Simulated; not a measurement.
# ReP3: the cost of one run

Program: an electronic-structure code. Level of theory: DFT PBE, scalar-relativistic, plane waves, PAW. These are calculated values, not measurements.

**1. The system as given**

It takes space group P6_3/mcm (No. 193, hexagonal). Conventional cell: a = 5.459 Å, b = 5.459 Å, c = 4.931 Å, α = 90.00°, β = 90.00°, γ = 120.00°. Re (site symmetry -3m) is surrounded by 6 P at 2.10 Å. Around P (site symmetry m2m) lie 2 Re at 2.10 Å.

Coordinates:

```
CELL_PARAMETERS angstrom
5.45853 0.00000 0.00000
-2.72926 4.72722 0.00000
0.00000 0.00000 4.93122
ATOMIC_POSITIONS crystal
Re 0.00000 0.00000 0.00000
Re 0.00000 0.00000 0.50000
P 0.31150 0.31150 0.25000
P 0.00000 0.31150 0.75000
P 0.68850 0.00000 0.25000
P 0.68850 0.68850 0.75000
P 0.00000 0.68850 0.25000
P 0.31150 0.00000 0.75000
```

This is candidate A: RuBr3 type (P6_3/mcm, No. 193).

(A quick probe on a coarse mesh, which set the mesh and smearing, is not shown.)

**3. Coarse relaxation (candidate A)**

input.yaml

```yaml
crystal:
  lattice:
    - [5.4585291873, 0.0, 0.0]
    - [-2.7292645937, 4.7272249434, 0.0]
    - [0.0, 0.0, 4.9312205471]
  atoms:
    - { symbol: Re, position: [0.0, 0.0, 0.0] }
    - { symbol: Re, position: [0.0, 0.0, 0.5] }
    - { symbol: P, position: [0.3115, 0.3115, 0.25] }
    - { symbol: P, position: [0.0, 0.3115, 0.75] }
    - { symbol: P, position: [0.6885, 0.0, 0.25] }
    - { symbol: P, position: [0.6885, 0.6885, 0.75] }
    - { symbol: P, position: [0.0, 0.6885, 0.25] }
    - { symbol: P, position: [0.3115, 0.0, 0.75] }
basis:
  ecutwfc: 420
kpoints:
  mp_grid: { grid: [6, 6, 4] }
hamiltonian:
  xc: pbe
scf:
  occupations: { method: gaussian, width: 0.1 }
  lower_state_search: "off"
output:
  forces: true
  stress: true
  eigenvalues: true
relax:
  adjacent_minimum: "off"
  f_tol: 0.04
  max_steps: 70
  cell: { stress_tol: 0.4 }
```

On the command line:

```console
> dft run input.yaml --threads 1 --pin off --max-ram 2560MiB --backend cpu --events-out ev --progress --plain --runs-dir out
```

What time and memory should one allow on 1 thread of Arm Neoverse V1, shared host?

About 62 s, with a peak of 0.42 GiB.
